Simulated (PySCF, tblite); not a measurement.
# C5H12BBrSi: geometry, infrared bands and NMR shifts

Wanted: the infrared bands and NMR shifts of C5H12BBrSi (`CB/C=C/C[SiH2]CBr`), by calculation.

Programs: tblite 0.8.0 and PySCF 2.14.0, with density-fitted response routines of our own. Each step states its level of theory. These are calculated values for one molecule in the gas phase, unless marked as measured. Atoms are numbered from 0 throughout.

**1. Starting geometry**

20 atoms, charge 0, multiplicity 1; geometry from: force field or distance geometry start.

Bonds of the start (Å): C0–B1 1.58, B1–C2 1.57, C2–C3 1.33, C3–C4 1.48, C4–Si5 1.84, Si5–C6 1.88, C6–Br7 1.95, C0–H8 1.13, C0–H9 1.09, C0–H10 1.14, B1–H11 1.20, C2–H12 1.08, C3–H13 1.10, C4–H14 1.13, C4–H15 1.12, Si5–H16 1.48, Si5–H17 1.46, C6–H18 1.11, C6–H19 1.11.

**2. Geometry optimisation with GFN2-xTB**

The job: settings as JSON, then the geometry in Å.

```
{"job": {"kind": "relax", "xc": "GFN2-xTB", "basis": "xTB"}, "charge": 0, "multiplicity": 1}
C     -3.861800    -0.675400    -0.034700
B     -2.687100     0.337700     0.282400
C     -1.391500     0.461600    -0.589800
C     -0.233900     0.535400     0.069800
C      1.009400     0.652400    -0.724400
Si     2.170400    -0.753100    -0.458500
C      3.644100    -0.140200     0.533300
Br     4.244400     1.539800    -0.254600
H     -3.980100    -1.454700     0.768400
H     -3.780000    -1.182400    -0.993000
H     -4.846200    -0.101200    -0.067800
H     -3.016900     1.313900     0.895200
H     -1.438900     0.506400    -1.670300
H     -0.222000     0.485000     1.169500
H      1.505900     1.602000    -0.350800
H      0.782500     0.798700    -1.807500
H      2.691500    -1.206500    -1.772600
H      1.513700    -1.902100     0.150200
H      4.495800    -0.846000     0.431200
H      3.395500     0.039500     1.601400
```

Started as:

```sh
$ OMP_NUM_THREADS=1 python probes_run.py task.json out
```

The driver reads the jobs from task.json and runs them one after another.

Standard output:

```text
step      E/eV     max force
  0    -647.44848    2.131
  1    -647.68403    1.370
  2    -647.78934    0.893
  3    -647.84534    0.566
  4    -647.88428    0.467
  5    -647.90166    0.360
  6    -647.92370    0.325
  7    -647.94205    0.330
  8    -647.95868    0.325
  9    -647.97290    0.285
 10    -647.98589    0.294
 11    -647.99606    0.231
 12    -648.00269    0.191
 13    -648.00657    0.170
 14    -648.00965    0.135
 15    -648.01266    0.147
 16    -648.01552    0.151
 17    -648.01826    0.168
 18    -648.02124    0.164
 19    -648.02494    0.158
 20    -648.02956    0.194
 21    -648.03475    0.167
 22    -648.03963    0.137
 23    -648.04379    0.152
 24    -648.04764    0.156
 25    -648.05148    0.161
 26    -648.05525    0.160
 27    -648.05894    0.139
 28    -648.06274    0.141
 29    -648.06701    0.182
 30    -648.07190    0.161
 31    -648.07710    0.191
 32    -648.08226    0.171
 33    -648.08724    0.193
 34    -648.09212    0.170
 35    -648.09688    0.168
 36    -648.10118    0.127
 37    -648.10517    0.130
 38    -648.10928    0.172
 39    -648.11254    0.202
 40    -648.11567    0.173
 41    -648.11820    0.108
 42    -648.12097    0.083
 43    -648.12226    0.085
 44    -648.12465    0.099
 45    -648.12611    0.089
 46    -648.12766    0.082
 47    -648.12934    0.098
 48    -648.13134    0.125
 49    -648.13311    0.109
 50    -648.13453    0.095
 51    -648.13568    0.071
 52    -648.13681    0.071
 53    -648.13784    0.074
 54    -648.13874    0.085
 55    -648.13946    0.064
 56    -648.14013    0.049
 57    -648.14077    0.064
 58    -648.14139    0.058
 59    -648.14189    0.055
 60    -648.14227    0.042
 61    -648.14260    0.048
 62    -648.14293    0.060
 63    -648.14333    0.053
 64    -648.14375    0.045
 65    -648.14410    0.036
 66    -648.14435    0.033
 67    -648.14455    0.029
 68    -648.14472    0.027
 69    -648.14485    0.025
 70    -648.14494    0.024
 71    -648.14502    0.021
 72    -648.14514    0.031
 73    -648.14529    0.032
 74    -648.14545    0.024
 75    -648.14559    0.028
 76    -648.14571    0.028
 77    -648.14584    0.028
 78    -648.14599    0.029
 79    -648.14614    0.030
 80    -648.14629    0.036
 81    -648.14648    0.037
 82    -648.14671    0.034
 83    -648.14694    0.043
 84    -648.14712    0.039
 85    -648.14727    0.028
 86    -648.14741    0.025
 87    -648.14754    0.021
 88    -648.14767    0.025
 89    -648.14781    0.027
 90    -648.14802    0.041
 91    -648.14834    0.047
 92    -648.14868    0.034
 93    -648.14892    0.031
 94    -648.14906    0.034
 95    -648.14920    0.037
 96    -648.14939    0.042
 97    -648.14972    0.043
 98    -648.15013    0.045
 99    -648.15052    0.055
100    -648.15090    0.052
101    -648.15125    0.036
102    -648.15155    0.036
103    -648.15181    0.034
104    -648.15199    0.032
105    -648.15214    0.035
106    -648.15227    0.029
107    -648.15251    0.035
108    -648.15275    0.046
109    -648.15312    0.057
110    -648.15346    0.044
111    -648.15376    0.037
112    -648.15404    0.036
113    -648.15440    0.046
114    -648.15485    0.041
115    -648.15527    0.052
116    -648.15556    0.059
117    -648.15594    0.044
118    -648.15643    0.042
119    -648.15714    0.049
120    -648.15789    0.055
121    -648.15873    0.054
122    -648.15950    0.054
123    -648.16028    0.055
124    -648.16109    0.065
125    -648.16186    0.054
126    -648.16260    0.062
127    -648.16316    0.044
128    -648.16373    0.042
129    -648.16424    0.040
130    -648.16464    0.036
131    -648.16496    0.038
132    -648.16525    0.037
133    -648.16559    0.041
134    -648.16591    0.040
135    -648.16619    0.039
136    -648.16643    0.033
137    -648.16676    0.038
138    -648.16717    0.043
139    -648.16783    0.052
140    -648.16854    0.041
141    -648.16914    0.055
142    -648.16959    0.047
143    -648.16995    0.061
144    -648.17034    0.047
145    -648.17093    0.049
146    -648.17171    0.062
147    -648.17261    0.080
148    -648.17325    0.052
149    -648.17369    0.056
150    -648.17412    0.054
151    -648.17466    0.051
152    -648.17513    0.055
153    -648.17564    0.050
154    -648.17622    0.063
155    -648.17676    0.055
156    -648.17713    0.046
157    -648.17740    0.027
158    -648.17758    0.028
159    -648.17776    0.030
160    -648.17795    0.028
161    -648.17818    0.026
162    -648.17840    0.026
163    -648.17859    0.035
164    -648.17874    0.038
165    -648.17888    0.037
166    -648.17901    0.026
167    -648.17918    0.023
168    -648.17944    0.034
169    -648.17969    0.039
170    -648.18018    0.042
171    -648.18077    0.046
172    -648.18145    0.049
173    -648.18204    0.047
174    -648.18250    0.052
175    -648.18274    0.103
176    -648.18335    0.063
177    -648.18392    0.040
178    -648.18482    0.048
179    -648.18508    0.045
180    -648.18532    0.030
181    -648.18555    0.021
182    -648.18567    0.025
183    -648.18578    0.021
184    -648.18585    0.018
185    -648.18591    0.017
186    -648.18600    0.014
187    -648.18605    0.015
188    -648.18609    0.013
189    -648.18612    0.015
190    -648.18619    0.020
191    -648.18628    0.031
192    -648.18639    0.033
193    -648.18651    0.025
194    -648.18664    0.023
195    -648.18679    0.026
196    -648.18699    0.035
197    -648.18718    0.040
198    -648.18745    0.031
199    -648.18765    0.031
200    -648.18784    0.029
201    -648.18797    0.029
202    -648.18815    0.025
203    -648.18825    0.040
204    -648.18836    0.024
205    -648.18841    0.013
206    -648.18846    0.013
207    -648.18851    0.016
208    -648.18857    0.019
209    -648.18865    0.017
210    -648.18872    0.023
211    -648.18879    0.021
212    -648.18886    0.023
213    -648.18898    0.025
214    -648.18919    0.034
215    -648.18949    0.040
216    -648.18983    0.047
217    -648.19007    0.033
218    -648.19035    0.049
219    -648.19063    0.048
220    -648.19111    0.042
221    -648.19144    0.053
222    -648.19197    0.049
223    -648.19244    0.046
224    -648.19303    0.045
225    -648.19353    0.060
226    -648.19404    0.055
227    -648.19454    0.048
228    -648.19498    0.058
229    -648.19529    0.056
230    -648.19549    0.089
231    -648.19585    0.062
232    -648.19619    0.026
233    -648.19645    0.029
234    -648.19668    0.031
235    -648.19683    0.028
236    -648.19688    0.017
237    -648.19691    0.014
238    -648.19694    0.011
239    -648.19696    0.008
```

Relaxation path: (not every step is listed)

| step | energy from step 0 (eV) | largest force (eV/Å) |
| --- | --- | --- |
| 0 | 0.0000 | 2.1315 |
| 1 | -0.2355 | 1.3702 |
| 2 | -0.3409 | 0.8927 |
| 3 | -0.3969 | 0.5660 |
| 4 | -0.4358 | 0.4671 |
| 5 | -0.4532 | 0.3604 |
| 6 | -0.4752 | 0.3252 |
| 7 | -0.4936 | 0.3296 |
| 8 | -0.5102 | 0.3248 |
| 30 | -0.6234 | 0.1611 |
| 52 | -0.6883 | 0.0712 |
| 74 | -0.6970 | 0.0245 |
| 96 | -0.7009 | 0.0416 |
| 118 | -0.7079 | 0.0421 |
| 140 | -0.7201 | 0.0411 |
| 162 | -0.7299 | 0.0264 |
| 184 | -0.7374 | 0.0175 |
| 206 | -0.7400 | 0.0130 |
| 228 | -0.7465 | 0.0583 |
| 234 | -0.7482 | 0.0311 |
| 235 | -0.7483 | 0.0277 |
| 236 | -0.7484 | 0.0168 |
| 237 | -0.7484 | 0.0138 |
| 238 | -0.7485 | 0.0112 |
| 239 | -0.7485 | 0.0084 |

Distances of close pairs at the start and the end, largest changes first:

| bond | before (Å) | after (Å) | change (Å) |
| --- | --- | --- | --- |
| C4–Si5 | 1.842 | 1.913 | +0.070 |
| C0–H10 | 1.140 | 1.090 | -0.050 |
| C4–H14 | 1.135 | 1.091 | -0.044 |
| C0–H8 | 1.125 | 1.090 | -0.035 |
| Si5–C6 | 1.879 | 1.912 | +0.033 |
| B1–C2 | 1.567 | 1.538 | -0.029 |
| C4–H15 | 1.116 | 1.090 | -0.026 |
| C6–H18 | 1.111 | 1.086 | -0.024 |

The final coordinates are the input of the step that follows.

**3. Infrared spectrum with GFN2-xTB**

The job: settings as JSON, then the geometry in Å.

```
{"job": {"kind": "ir", "xc": "GFN2-xTB", "basis": "xTB"}, "charge": 0, "multiplicity": 1}
C     -3.686639    -0.523154     0.312350
B     -2.328997     0.251771     0.502981
C     -1.209881     0.174565    -0.549136
C     -0.036967     0.813425    -0.440073
C      1.076035     0.745429    -1.420386
Si     2.320877    -0.613777    -0.909679
C      2.783915    -0.348389     0.926243
Br     3.555099     1.432313     1.147926
H     -3.846822    -1.223027     1.132815
H     -3.758120    -1.083468    -0.617136
H     -4.529952     0.166634     0.350278
H     -2.166568     0.896489     1.471297
H     -1.351829    -0.416247    -1.450757
H      0.156455     1.415869     0.439455
H      1.591843     1.705455    -1.472120
H      0.698322     0.509289    -2.415213
H      3.546634    -0.502230    -1.703920
H      1.719468    -1.947494    -0.996684
H      3.536544    -1.048472     1.277888
H      1.925436    -0.394302     1.591441
```

Standard output:

```text
mode    cm-1     km/mol
  1      14.7      0.95
  2      33.5      1.44
  3      55.2      2.59
  4      67.4      1.79
  5      91.2      2.11
  6     124.5      0.70
  7     131.4      0.33
  8     171.0      1.78
  9     206.0      1.28
 10     299.5      2.36
 11     379.6      0.46
 12     422.0      4.34
 13     463.3     14.36
 14     533.2     37.27
 15     608.3     41.98
 16     621.7     15.86
 17     664.4     81.30
 18     672.1     57.71
 19     733.4     27.14
 20     739.1     86.55
 21     756.0    259.76
 22     786.3     73.58
 23     798.8     32.78
 24     821.6    109.80
 25     843.1    174.51
 26    1001.9     30.08
 27    1012.5     58.29
 28    1033.8      9.24
 29    1053.5     60.10
 30    1079.4     10.83
 31    1121.1    120.16
 32    1173.8      4.26
 33    1179.6    115.87
 34    1190.4    111.19
 35    1287.2     49.25
 36    1315.5     23.08
 37    1385.7     35.95
 38    1429.4     18.43
 39    1452.2     26.83
 40    1489.4      0.31
 41    1497.0      5.23
 42    1633.1    324.72
 43    2259.4    380.10
 44    2267.8    193.95
 45    2602.1    144.48
 46    2974.6     31.41
 47    2988.9     12.50
 48    2993.5     32.65
 49    3003.1     45.96
 50    3009.9     13.34
 51    3010.3     30.61
 52    3016.4      8.10
 53    3031.4     45.84
 54    3043.7     74.35
```

The strongest bands and the atoms that carry them (share of the mass-weighted mode):

| cm⁻¹ | km/mol | atoms |
| --- | --- | --- |
| 756 | 259.8 | H17 27 %, H16 22 % |
| 843 | 174.5 | B1 23 %, H10 13 %, H11 12 %, H8 11 % |
| 1121 | 120.2 | H15 24 %, H12 17 %, C3 15 %, H14 15 % |
| 1180 | 115.9 | H15 35 %, H14 34 %, C4 22 % |
| 1633 | 324.7 | C3 50 %, C2 44 % |
| 2259 | 380.1 | H17 88 % |
| 2268 | 193.9 | H16 89 % |
| 2602 | 144.5 | H11 92 % |

**4. Shielding tensors: PBE0/pcSseg-1**

The job, as its differences from that of step 3:

```diff
@@ -1,2 +1,2 @@
-{"job": {"kind": "ir", "xc": "GFN2-xTB", "basis": "xTB"}, "charge": 0, "multiplicity": 1}
+{"job": {"kind": "nmr", "xc": "PBE0", "basis": "pcSseg-1"}, "charge": 0, "multiplicity": 1}
 C     -3.686639    -0.523154     0.312350
```

Method: GIAO PBE0/pcSseg-1 NMR shielding, non-relativistic, gas phase.

Standard output:

```text
coarse grid: 74488 points
cycle   1  E = -3085.1551598332  dE = -6.919e-01  |g| = 8.182e-01  |ddm| = 3.939e+00
cycle   2  E = -3085.1458368034  dE =  9.323e-03  |g| = 6.119e-01  |ddm| = 9.408e-01
cycle   3  E = -3085.2143832095  dE = -6.855e-02  |g| = 2.024e-01  |ddm| = 6.725e-01
cycle   4  E = -3085.2239254231  dE = -9.542e-03  |g| = 7.588e-02  |ddm| = 2.169e-01
cycle   5  E = -3085.2253348180  dE = -1.409e-03  |g| = 1.189e-02  |ddm| = 6.834e-02
cycle   6  E = -3085.2253702510  dE = -3.543e-05  |g| = 2.405e-03  |ddm| = 1.314e-02
cycle   7  E = -3085.2253715290  dE = -1.278e-06  |g| = 1.087e-03  |ddm| = 3.203e-03
final grid: 156712 points
cycle   8  E = -3085.2254006168  dE =  2.036e-07  |g| = 1.519e-03  |ddm| = 3.485e-03
cycle   9  E = -3085.2253998806  dE =  7.362e-07  |g| = 2.258e-03  |ddm| = 3.230e-03
cycle  10  E = -3085.2254012176  dE = -1.337e-06  |g| = 1.246e-04  |ddm| = 1.965e-03
cycle  11  E = -3085.2254012214  dE = -3.813e-09  |g| = 1.178e-05  |ddm| = 1.077e-04
cycle  12  E = -3085.2254012214  dE = -2.228e-11  |g| = 8.042e-06  |ddm| = 2.128e-05
converged SCF energy = -3085.2254012214

GIAO shielding tensors (ppm)
atom      isotropic    diamagn.    paramagn.     s11        s22        s33       span
  0 C      172.712     251.886     -79.174    149.191    183.783    185.161     35.970
  1 B       28.191     191.928    -163.737    -39.637      5.388    118.822    158.459
  2 C       38.207     257.667    -219.459    -73.328     38.061    149.888    223.216
  3 C       12.644     258.959    -246.316   -107.005     -4.956    149.892    256.898
  4 C      163.444     253.779     -90.334    145.674    156.132    188.526     42.852
  5 Si     381.227     879.190    -497.963    343.492    386.331    413.857     70.365
  6 C      165.304     251.924     -86.619    143.947    151.738    200.227     56.279
  7 Br    2455.687    3122.517    -666.829   2105.401   2220.515   3041.146    935.745
  8 H       30.823      29.198       1.625     27.601     28.559     36.311      8.710
  9 H       30.669      31.187      -0.519     27.027     30.037     34.942      7.914
 10 H       30.758      27.300       3.458     27.147     28.599     36.529      9.382
 11 H       24.815      31.806      -6.991     18.915     26.498     29.031     10.117
 12 H       24.783      34.953     -10.170     18.817     24.600     30.931     12.115
 13 H       24.325      35.202     -10.877     20.278     22.650     30.046      9.768
 14 H       29.002      29.797      -0.794     25.192     28.722     33.094      7.902
 15 H       29.627      31.258      -1.631     25.409     27.984     35.487     10.078
 16 H       27.283      28.311      -1.028     23.280     25.737     32.831      9.551
 17 H       27.450      29.559      -2.109     23.556     25.439     33.355      9.799
 18 H       28.947      28.258       0.689     21.501     27.414     37.926     16.425
 19 H       28.867      32.473      -3.606     23.878     26.194     36.531     12.653
```

Wall time 59 s (1 thread of Arm Neoverse V1, shared host); peak memory 0.96 GiB.

The references, computed at this level on geometries of the same kind, shield at (ppm): 1H TMS 31.72, 13C TMS 186.9, 29Si TMS 349.2, 11B BF3·OEt2 100.1, 79Br HBr 2622. Their shielding less the atom's gives the shift. The references are single molecules in the gas phase. Atoms listed in one row are averaged.

| atoms | environment | σ (ppm) | δ (ppm) | δ scaled to CDCl3 |
| --- | --- | --- | --- | --- |
| C3 | alkene CH | 12.6 | 174.3 | 168.2 |
| C2 | alkene CH | 38.2 | 148.7 | 143.2 |
| C4 | allylic sp3 CH2 bonded to Si | 163.4 | 23.5 | 21.0 |
| C6 | sp3 CH2 bonded to Br and Si | 165.3 | 21.6 | 4.3 |
| C0 | methyl carbon bonded to B | 172.7 | 14.2 | 12.0 |
| H13 | hydrogen on an alkene CH | 24.32 | 7.39 | 7.07 |
| H12 | hydrogen on an alkene CH | 24.78 | 6.93 | 6.64 |
| H11 | hydrogen on a boron bonded to 2 C | 24.81 | 6.90 | – |
| H16, H17 | hydrogen on a silicon bonded to 2 C | 27.37 | 4.35 | – |
| H18, H19 | hydrogen on an sp3 CH2 bonded to Br and Si | 28.91 | 2.81 | 2.75 |
| H14, H15 | hydrogen on an allylic sp3 CH2 bonded to Si | 29.31 | 2.40 | 2.37 |
| H8, H9, H10 | hydrogen on a methyl carbon bonded to B | 30.75 | 0.97 | 1.02 |
| B1 | boron bonded to 2 C, H | 28.2 | 71.9 | – |
| Si5 | silicon bonded to 2 C, 2 H | 381.2 | -32.1 | – |
| Br7 | bromine bonded to C | 2456 | 166 | – |

The scaled column applies a straight-line fit of computed shieldings to shifts measured in CDCl3, with any fitted terms for Cl, Br or S neighbours (root-mean-square error 0.16 ppm for H, 1.9 ppm for C).

Charges from the same density, by scheme (e):

| atoms | Mulliken | IAO | Hirshfeld | ESP fit |
| --- | --- | --- | --- | --- |
| C0 | -0.53 | -0.57 | -0.20 | -0.59 |
| B1 | 0.32 | 0.14 | 0.15 | 0.52 |
| C2 | -0.30 | -0.30 | -0.14 | -0.49 |
| C3 | -0.19 | -0.05 | 0.00 | 0.12 |
| C4 | -0.46 | -0.54 | -0.15 | -0.56 |
| Si5 | 0.71 | 0.79 | 0.35 | 0.59 |
| C6 | -0.50 | -0.58 | -0.14 | -0.68 |
| Br7 | -0.19 | -0.06 | -0.04 | -0.07 |

Mayer bond orders: C0–B1 1.03, B1–C2 1.06, C2–C3 1.77, C3–C4 1.06, C4–Si5 0.88, Si5–C6 0.84, C6–Br7 0.98.

**5. Results**

```
                                                              quantity                                         value
                             strongest single infrared mode (GFN2-xTB)                         2259 cm⁻¹, 380 km/mol
                                          zero-point energy (GFN2-xTB)                                 95.2 kcal/mol
                                13C shifts against TMS (PBE0/pcSseg-1)            174.3, 148.7, 23.5, 21.6, 14.2 ppm
1H shifts against TMS (PBE0/pcSseg-1, means over atoms taken as alike)  7.39, 6.93, 6.90, 4.35, 2.81, 2.40, 0.97 ppm
                           11B shifts against BF3·OEt2 (PBE0/pcSseg-1)                                      71.9 ppm
                               29Si shifts against TMS (PBE0/pcSseg-1)                                     -32.1 ppm
                               79Br shifts against HBr (PBE0/pcSseg-1)                                       166 ppm
```

What this shows: Over 239 steps the energy fell by 0.748 eV; of the close pairs, C4–Si5 changed most, 1.842 to 1.913 Å. No mode is imaginary among the 54: a minimum at this level. The strongest single mode, at 2259 cm⁻¹, moves mainly H17. GFN2-xTB is a fitted tight-binding method: band positions and strengths are rough. Its intensities can rank the bands wrongly. C6 stands next to heavy halogen, whose spin-orbit shielding this run leaves out, so the computed shift lies too far downfield, most of all for carbon beside Br or I. At PBE0/pcSseg-1: Shielding is most anisotropic at Br7 (span 936 ppm, paramagnetic term -667 ppm). Spin-orbit coupling is left out, which matters for shieldings and couplings at and beside the heavy atoms.
